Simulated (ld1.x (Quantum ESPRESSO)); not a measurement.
# Pseudopotential generation for zinc: TM, PBE

Aim: build the potential from the settings below, then test how well it stands in for the atom: other configurations, scattering, ghost states and the plane-wave cutoff that it needs.

The numbers are computed with ld1.x (Quantum ESPRESSO) 7.5 (PBE, scalar-relativistic, spin-unpolarised reference atom).

**1. The design**

Typed settings, in words:

```
element                 : zinc (Zn, Z = 30)
type                    : norm-conserving Troullier–Martins (Kleinman–Bylander form)
frozen core             : [Ar]
valence charge          : 12
reference configuration : 3d10 4s2 4p0
partial waves           : 4s (bound): rc 2.15 bohr; 3d (bound): rc 1.30 bohr; 4p (bound, empty): rc 3.25 bohr
local potential         : the p channel
core correction         : Bessel-smoothed model core, default radius (core density twice the valence density)
```

The nodes and maxima of the atom's own shells, from an earlier all-electron run, set the scale for the radii.

All-electron outer shells of the reference configuration (PBE, scalar-relativistic, ld1.x):

```
shell  level (eV)  outermost node (bohr)  outermost maximum (bohr)
   3s     -129.23                   0.28                      0.59
   3p      -83.40                   0.25                      0.59
   3d      -10.14                      –                      0.57
   4s       -5.98                   0.85                      2.09
   4p       -1.12                   0.92                      3.08
```

**2. Generation**

The input, Zn.in:

```
 &input
   title='Zn', zed=30., rel=1, dft='PBE', iswitch=3,
   config='[Ar] 3d10 4s2 4p0',
   nld=3, rlderiv=3.55, eminld=-3.0, emaxld=5.0, deld=0.02
 /
 &inputp
   pseudotype=2, tm=.true., lloc=1,
   nlcc=.true., new_core_ps=.true.,
   file_pseudopw='Zn.UPF', file_wfcaegen='ae.wfc', file_wfcncgen='nc.wfc', file_beta='beta', file_chi='chi'
 /
3
4S  1  0   2.00   0.00  2.15  2.15  0.0
3D  3  2  10.00   0.00  1.30  1.30  0.0
4P  2  1   0.00   0.00  3.25  3.25  0.0
 &test
   configts(1)='3d10 4s2 4p0'
 /
```

Command:

```
ld1.x < Zn.in > Zn.out
```

What the program wrote to Zn.out (without the banner and most projector matrices):

```text
     Program LD1 v.7.5
     --------------------------- All-electron run ----------------------------

     Zn
     scalar relativistic calculation

     atomic number is 30.00
     dft =PBE   lsd =0 sic =0 latt =0  beta=0.20 tr2=1.0E-14
     Exchange-correlation= PBE
                           (   1   4   3   4   0   0   0)
     mesh =1201 r(mesh) =  99.36527 a.u. xmin = -7.00 dx = 0.01250
     1 Ry =  13.60569312 eV, c = 137.03599908

     n l     nl                  e(Ry)          e(Ha)          e(eV)
     1 0     1S 1( 2.00)      -700.1289      -350.0645     -9525.7391
     2 0     2S 1( 2.00)       -85.1358       -42.5679     -1158.3320
     2 1     2P 1( 6.00)       -73.7947       -36.8974     -1004.0284
     3 0     3S 1( 2.00)        -9.4984        -4.7492      -129.2320
     3 1     3P 1( 6.00)        -6.1299        -3.0650       -83.4022
     3 2     3D 1(10.00)        -0.7453        -0.3726       -10.1401
     4 0     4S 1( 2.00)        -0.4394        -0.2197        -5.9784
     4 1     4P 1( 0.00)        -0.0820        -0.0410        -1.1157

     final scf error:  2.0E-15 reached in  27 iterations

     Etot =   -3592.040867 Ry,   -1796.020433 Ha,  -48872.205716 eV

     Ekin =    3649.231452 Ry,    1824.615726 Ha,   49650.323265 eV
     Encl =   -8655.752198 Ry,   -4327.876099 Ha, -117767.508157 eV
     Eh   =    1557.506062 Ry,     778.753031 Ha,   21190.949512 eV
     Exc  =    -143.026182 Ry,     -71.513091 Ha,   -1945.970336 eV

     normalization and overlap integrals

     s(1S/1S) =  1.000000  <r> =   0.0503  <r2> =    0.0034  r(max) =   0.0329
     s(2S/2S) =  1.000000  <r> =   0.2262  <r2> =    0.0604  r(max) =   0.1894
     s(2P/2P) =  1.000000  <r> =   0.1983  <r2> =    0.0482  r(max) =   0.1513
     s(3S/3S) =  1.000000  <r> =   0.6810  <r2> =    0.5360  r(max) =   0.5908
     s(3P/3P) =  1.000000  <r> =   0.7133  <r2> =    0.6015  r(max) =   0.5908
     s(3D/3D) =  1.000000  <r> =   0.9115  <r2> =    1.1324  r(max) =   0.5691
     s(4S/4S) =  1.000000  <r> =   2.6547  <r2> =    8.2934  r(max) =   2.0882
     s(4P/4P) =  1.000000  <r> =   4.3426  <r2> =   23.2889  r(max) =   3.0765

     ------------------------ End of All-electron run ------------------------

     --------------------- Generating NC pseudopotential ---------------------

      Generating local pot.: lloc=1, matching radius rcloc =   3.2500

      Computing core charge for nlcc:

       r > 0.33 : true rho core
      Core charge pseudized with two Bessel functions
      Integrated core pseudo-charge :  14.16

      Wfc   4S  rcut= 2.168  Using Troullier-Martins method

      Wfc   3D  rcut= 1.315  Using Troullier-Martins method

     ------------------- End of pseudopotential generation -------------------

     [... the all-electron block is printed once more ...]


     Computing logarithmic derivative in   3.55222
     Computing logarithmic derivative in   3.55222
     Computing the partial wave expansion
     R is outside the sphere for l=    0 j= 0.00
       no projector for channel:   1
     R is outside the sphere for l=    2 j= 0.00

     ---------------------- Testing the pseudopotential ----------------------

     Zn
     scalar relativistic calculation

     atomic number is 30.00   valence charge is 12.00
     dft =PBE   lsd =0 sic =0 latt =0  beta=0.20 tr2=1.0E-14
     mesh =1201 r(mesh) =  99.36527 xmin = -7.00 dx = 0.01250

     n l     nl             e AE (Ry)        e PS (Ry)    De AE-PS (Ry)
     3 2     3D   1(10.00)       -0.74529       -0.74529        0.00001
     1 0     4S   1( 2.00)       -0.43941       -0.43941        0.00000
     2 1     4P   1( 0.00)       -0.08200       -0.08200        0.00000

     eps = 5.0E-15  iter =  6

     Etot =   -3592.040867 Ry,   -1796.020433 Ha,  -48872.205716 eV
     Etotps =  -176.725783 Ry,     -88.362892 Ha,   -2404.476772 eV

     Ekin =     166.319135 Ry,      83.159568 Ha,    2262.887116 eV
     Encl =    -221.172343 Ry,    -110.586171 Ha,   -3009.203022 eV
     Ehrt =     117.943385 Ry,      58.971693 Ha,    1604.701504 eV
     Ecxc =     -78.929984 Ry,     -39.464992 Ha,   -1073.897142 eV
     (Ecc =     -53.285869 Ry,     -26.642935 Ha,    -724.991183 eV)
     Epseu=    -160.885977 Ry,     -80.442988 Ha,   -2188.965228 eV

     ---------------------- End of pseudopotential test ----------------------
```

Run time: 2.1 s. Hardware: 1 thread of Neoverse-V1, shared host. (Generation and the later configuration tests together.)

All-electron and pseudo partial waves u(r) = r·R(r), from the program's wave files:

```tsv
r (bohr)	4p AE	4p PS
0.163	0.0758	0.0043
0.325	-0.0795	0.0168
0.488	-0.1562	0.0372
0.650	-0.1313	0.0646
0.813	-0.0576	0.0983
0.975	0.0288	0.1366
1.138	0.1129	0.1784
1.300	0.1877	0.2219
1.463	0.2523	0.2657
1.625	0.3064	0.3078
1.788	0.3513	0.3471
1.950	0.3877	0.3820
2.113	0.4169	0.4120
2.275	0.4396	0.4363
2.438	0.4568	0.4549
2.600	0.4690	0.4682
2.763	0.4770	0.4768
2.925	0.4814	0.4814
3.088	0.4827	0.4827
3.250	0.4815	0.4815
3.413	0.4780	0.4780
3.575	0.4727	0.4727
3.738	0.4660	0.4660
3.900	0.4581	0.4581
4.063	0.4491	0.4491
4.225	0.4395	0.4395
```

**3. Transferability test**

The input, Zn.test.in:

```
 &input
   title='Zn', zed=30., rel=1, dft='PBE', iswitch=2,
   config='[Ar] 3d10 4s2 4p0'
 /
 &test
   file_pseudo='Zn.UPF', nconf=8,
   configts(1)='3d10 4s2 4p0',
   configts(2)='3d10 4s1 4p0',
   configts(3)='3d10 4s0 4p0',
   configts(4)='3d9 4s0 4p0',
   configts(5)='3d9 4s2 4p0',
   configts(6)='3d8 4s0 4p0',
   configts(7)='3d10 4s0 4p1',
   configts(8)='3d10 4s1 4p1'
 /
```

Command:

```
ld1.x < Zn.test.in > Zn.test.out
```

Zn.test.out, the pseudopotential blocks, each with the warnings that came before it:

```text
     ---------------------- Testing the pseudopotential ----------------------

     Zn
     scalar relativistic calculation

     atomic number is 30.00   valence charge is 12.00
     dft =PBE   lsd =0 sic =0 latt =0  beta=0.20 tr2=1.0E-14
     mesh =1201 r(mesh) =  99.36527 xmin = -7.00 dx = 0.01250

     n l     nl             e AE (Ry)        e PS (Ry)    De AE-PS (Ry)
     3 2     3D   1(10.00)       -0.74529       -0.74529        0.00001
     1 0     4S   1( 2.00)       -0.43941       -0.43941        0.00000
     2 1     4P   1( 0.00)       -0.08200       -0.08200        0.00000

     eps = 6.8E-15  iter =  7

     Etot =   -3592.040867 Ry,   -1796.020433 Ha,  -48872.205716 eV
     Etotps =  -176.725784 Ry,     -88.362892 Ha,   -2404.476786 eV

     Ekin =     166.319132 Ry,      83.159566 Ha,    2262.887075 eV
     Encl =    -221.172342 Ry,    -110.586171 Ha,   -3009.203006 eV
     Ehrt =     117.943384 Ry,      58.971692 Ha,    1604.701485 eV
     Ecxc =     -78.929984 Ry,     -39.464992 Ha,   -1073.897138 eV
     (Ecc =     -53.285869 Ry,     -26.642935 Ha,    -724.991183 eV)
     Epseu=    -160.885975 Ry,     -80.442987 Ha,   -2188.965202 eV

     ---------------------- End of pseudopotential test ----------------------

     Warning: n=3, l=2 expected 0 nodes, found 1
     ---------------------- Testing the pseudopotential ----------------------

     Zn
     [...]
     n l     nl             e AE (Ry)        e PS (Ry)    De AE-PS (Ry)
     3 2     3D   1(10.00)       -1.45234       -1.45129       -0.00105
     1 0     4S   1( 1.00)       -1.02881       -1.03032        0.00152
     2 1     4P   1( 0.00)       -0.57164       -0.57352        0.00187

     eps = 5.3E-15  iter =  9

     Etot =   -3591.314101 Ry,   -1795.657050 Ha,  -48862.317563 eV
     Etotps =  -175.998291 Ry,     -87.999146 Ha,   -2394.578740 eV
     dEtot_ae =       0.726766 Ry
     dEtot_ps =       0.727493 Ry,   Delta E=      -0.000727 Ry

     [...]
     ---------------------- End of pseudopotential test ----------------------

     ---------------------- Testing the pseudopotential ----------------------

     Zn
     [...]
     n l     nl             e AE (Ry)        e PS (Ry)    De AE-PS (Ry)
     3 2     3D   1(10.00)       -2.26787       -2.26585       -0.00202
     1 0     4S   1( 0.00)       -1.69262       -1.69621        0.00360
     2 1     4P   1( 0.00)       -1.15083       -1.15866        0.00783  !

     eps = 1.0E-15  iter =  9

     Etot =   -3589.958585 Ry,   -1794.979293 Ha,  -48843.874834 eV
     Etotps =  -174.640062 Ry,     -87.320031 Ha,   -2376.099089 eV
     dEtot_ae =       2.082281 Ry
     dEtot_ps =       2.085722 Ry,   Delta E=      -0.003441 Ry

     [...]
     ---------------------- End of pseudopotential test ----------------------

     ---------------------- Testing the pseudopotential ----------------------

     Zn
     [...]
     n l     nl             e AE (Ry)        e PS (Ry)    De AE-PS (Ry)
     3 2     3D   1( 9.00)       -3.72772       -3.81285        0.08514  !
     1 0     4S   1( 0.00)       -2.61361       -2.61452        0.00091
     2 1     4P   1( 0.00)       -1.95828       -1.98452        0.02624  !

     eps = 1.6E-15  iter =  7

     Etot =   -3586.979404 Ry,   -1793.489702 Ha,  -48803.341013 eV
     Etotps =  -171.621805 Ry,     -85.810903 Ha,   -2335.033615 eV
     dEtot_ae =       5.061462 Ry
     dEtot_ps =       5.103979 Ry,   Delta E=      -0.042517 Ry

     [...]
     ---------------------- End of pseudopotential test ----------------------

     ---------------------- Testing the pseudopotential ----------------------

     Zn
     [...]
     n l     nl             e AE (Ry)        e PS (Ry)    De AE-PS (Ry)
     3 2     3D   1( 9.00)       -1.93404       -2.01664        0.08260  !
     1 0     4S   1( 2.00)       -1.16804       -1.16985        0.00181
     2 1     4P   1( 0.00)       -0.65977       -0.66320        0.00343

     eps = 6.1E-15  iter =  9

     Etot =   -3590.725187 Ry,   -1795.362593 Ha,  -48854.304978 eV
     Etotps =  -175.373011 Ry,     -87.686506 Ha,   -2386.071371 eV
     dEtot_ae =       1.315680 Ry
     dEtot_ps =       1.352773 Ry,   Delta E=      -0.037093 Ry

     [...]
     ---------------------- End of pseudopotential test ----------------------

     ---------------------- Testing the pseudopotential ----------------------

     Zn
     [...]
     n l     nl             e AE (Ry)        e PS (Ry)    De AE-PS (Ry)
     3 2     3D   1( 8.00)       -5.39104       -5.58036        0.18932  !
     1 0     4S   1( 0.00)       -3.64200       -3.63012       -0.01188  !
     2 1     4P   1( 0.00)       -2.88474       -2.95781        0.07307  !

     eps = 1.2E-15  iter =  9

     Etot =   -3582.436132 Ry,   -1791.218066 Ha,  -48741.526649 eV
     Etotps =  -166.941035 Ry,     -83.470518 Ha,   -2271.348498 eV
     dEtot_ae =       9.604734 Ry
     dEtot_ps =       9.784749 Ry,   Delta E=      -0.180014 Ry

     [...]
     ---------------------- End of pseudopotential test ----------------------

     ---------------------- Testing the pseudopotential ----------------------

     Zn
     [...]
     n l     nl             e AE (Ry)        e PS (Ry)    De AE-PS (Ry)
     3 2     3D   1(10.00)       -1.58374       -1.57889       -0.00485
     1 0     4S   1( 0.00)       -1.11084       -1.11018       -0.00067
     2 1     4P   1( 1.00)       -0.63824       -0.63923        0.00099

     eps = 8.8E-15  iter = 10

     Etot =   -3590.849298 Ry,   -1795.424649 Ha,  -48855.993599 eV
     Etotps =  -175.534416 Ry,     -87.767208 Ha,   -2388.267400 eV
     dEtot_ae =       1.191569 Ry
     dEtot_ps =       1.191368 Ry,   Delta E=       0.000201 Ry

     [...]
     ---------------------- End of pseudopotential test ----------------------

     ---------------------- Testing the pseudopotential ----------------------

     Zn
     [...]
     n l     nl             e AE (Ry)        e PS (Ry)    De AE-PS (Ry)
     3 2     3D   1(10.00)       -0.90727       -0.90642       -0.00085
     1 0     4S   1( 1.00)       -0.54398       -0.54391       -0.00007
     2 1     4P   1( 1.00)       -0.15440       -0.15449        0.00009

     eps = 4.8E-15  iter = 12

     Etot =   -3591.667036 Ry,   -1795.833518 Ha,  -48867.119490 eV
     Etotps =  -176.351936 Ry,     -88.175968 Ha,   -2399.390324 eV
     dEtot_ae =       0.373831 Ry
     dEtot_ps =       0.373848 Ry,   Delta E=      -0.000017 Ry

     [...]
     ---------------------- End of pseudopotential test ----------------------
```

Excitation and ionisation energies from 3d10 4s2 4p0, with the error of the potential. A star marks tests that logged a warning. The frozen-core shift comes from a second all-electron run, not shown, with the core orbitals held at their reference shape; it is that run's ΔE less the relaxed one.

| valence configuration | charge | ΔE all-electron (eV) | error AE − PS (meV) | frozen-core shift (meV) |
| --- | --- | --- | --- | --- |
| 3d10 4s1 4p0 * | +1 | 9.888 | -9.9 | n/a |
| 3d10 4s0 4p0 | +2 | 28.331 | -47 | +9.7 |
| 3d9 4s0 4p0 | +3 | 68.865 | -578 | +161 |
| 3d9 4s2 4p0 | +1 | 17.901 | -505 | +116 |
| 3d8 4s0 4p0 | +4 | 130.679 | -2449 | +962 |
| 3d10 4s0 4p1 | +1 | 16.212 | +2.7 | +4.8 |
| 3d10 4s1 4p1 | 0 | 5.086 | -0.2 | +1.1 |

**4. Does it scatter like the atom?**

Taken from the files of the generation run. The phase is arctan(r·u′/u) with u = r·R, unwrapped, with energies in Ry. A pole is an energy at which the radial function vanishes at the test radius. The pseudo phase is shifted by a multiple of π to meet the all-electron one at the reference energy. Levels narrower than the energy grid can be missing from the poles. The last column is the largest difference on the grid between −1 and +1 Ry.

| channel | radius (bohr) | reference (Ry) | poles AE | poles PS | window around the reference with phases within 0.05 rad (Ry) | largest difference near zero (rad) |
| --- | --- | --- | --- | --- | --- | --- |
| s | 3.55 | -0.44 | -0.09, 3.48 | -0.09, 3.87 | below 1.1 | 0.013 |
| p | 3.55 | -0.08 | 0.63, 4.29 | 0.61, 3.81 | below 1.5 | 0.008 |
| d | 3.55 | -0.75 | -0.73, 1.90 | -0.73, 2.18 | below 0.4 | 0.221 |

Phases (rad) along the scan:

```tsv
E (Ry)	d AE	d PS	p AE	p PS
-3.00	1.413	1.413	1.402	1.402
-2.52	1.399	1.399	1.385	1.385
-2.04	1.382	1.382	1.362	1.361
-1.56	1.357	1.357	1.326	1.325
-1.08	1.315	1.315	1.262	1.261
-0.60	-1.833	-1.832	1.099	1.098
-0.12	-1.966	-1.960	-0.022	-0.023
0.36	-2.314	-2.268	-1.426	-1.429
0.84	-3.857	-3.637	-1.643	-1.651
1.32	-4.518	-4.442	-1.789	-1.815
1.80	-4.689	-4.635	-2.082	-2.251
2.28	-4.791	-4.728	-3.564	-4.062
2.76	-4.904	-4.800	-4.402	-4.511
3.24	-5.179	-4.885	-4.577	-4.635
3.72	-6.827	-5.048	-4.654	-4.702
4.20	-7.582	-5.750	-4.704	-4.755
4.68	-7.731	-7.330	-4.745	-4.812
```

**5. Cutoff and ghost test in a Bessel basis**

This step uses the generator's waves and projectors in a separate script. Basis: spherical Bessel functions vanishing at 20 bohr, q² up to the cutoff; potential fixed at the reference.

All-electron valence levels (Ry): 4s -0.4394, 3d -0.7453, 4p -0.0820. The lowest levels of each channel (Ry) by cutoff; the last column sums, over occupied levels, occupation times the distance from the level at 400 Ry. A positive value at high cutoff is not a bound level.

```tsv
cutoff (Ry)	s #1	d #1	p #1	f #1	Σ f·Δε (mRy)
8	-0.4309	0.0659	-0.0819	0.1145	8128.7
15	-0.4369	0.0659	-0.0820	0.1145	8116.7
25	-0.4388	0.0658	-0.0820	0.1145	8112.7
40	-0.4393	0.0657	-0.0820	0.1145	8110.6
55	-0.4394	0.0653	-0.0820	0.1145	8106.1
90	-0.4394	-0.5298	-0.0820	0.1145	2154.6
120	-0.4394	-0.7241	-0.0820	0.1145	211.6
160	-0.4394	-0.7447	-0.0820	0.1145	6.0
180	-0.4394	-0.7448	-0.0820	0.1145	4.6
260	-0.4394	-0.7452	-0.0820	0.1145	1.3
300	-0.4394	-0.7453	-0.0820	0.1145	0.2
400	-0.4394	-0.7453	-0.0820	0.1145	0.0
```

The sum stays within 10 mRy from 160 Ry and within 1 mRy from 300 Ry. The sum leaves out empty levels, which can need more. Ghost test: no level below the all-electron spectrum of its channel (s, d, p, f tested).

**6. Summary of results**

| quantity | value |
| --- | --- |
| cutoffs for 10 and 1 mRy, occupied levels | 160 Ry and 300 Ry |
| bound ghosts | none found |
| largest test error (AE − PS) | -2449 meV, for 3d8 4s0 4p0 |
| largest phase difference near zero energy, channels read | 0.221 rad |

In words: By total energies transferability is poor: the largest error is 2449 meV on 130.7 eV, for 3d8 4s0 4p0. That test lies far up in energy; among those under 40 eV, nearer to bonding, the largest error is 505 meV. It counts as very hard, with 160 Ry needed at the looser tolerance. The slowest occupied level is 3d: taken alone it needs 160 Ry to come within 1 mRy, against 25 Ry for 4s. The Bessel-basis test finds no level below the valence levels. Near zero energy the largest phase difference among the channels read is 0.22 rad, in the d channel.
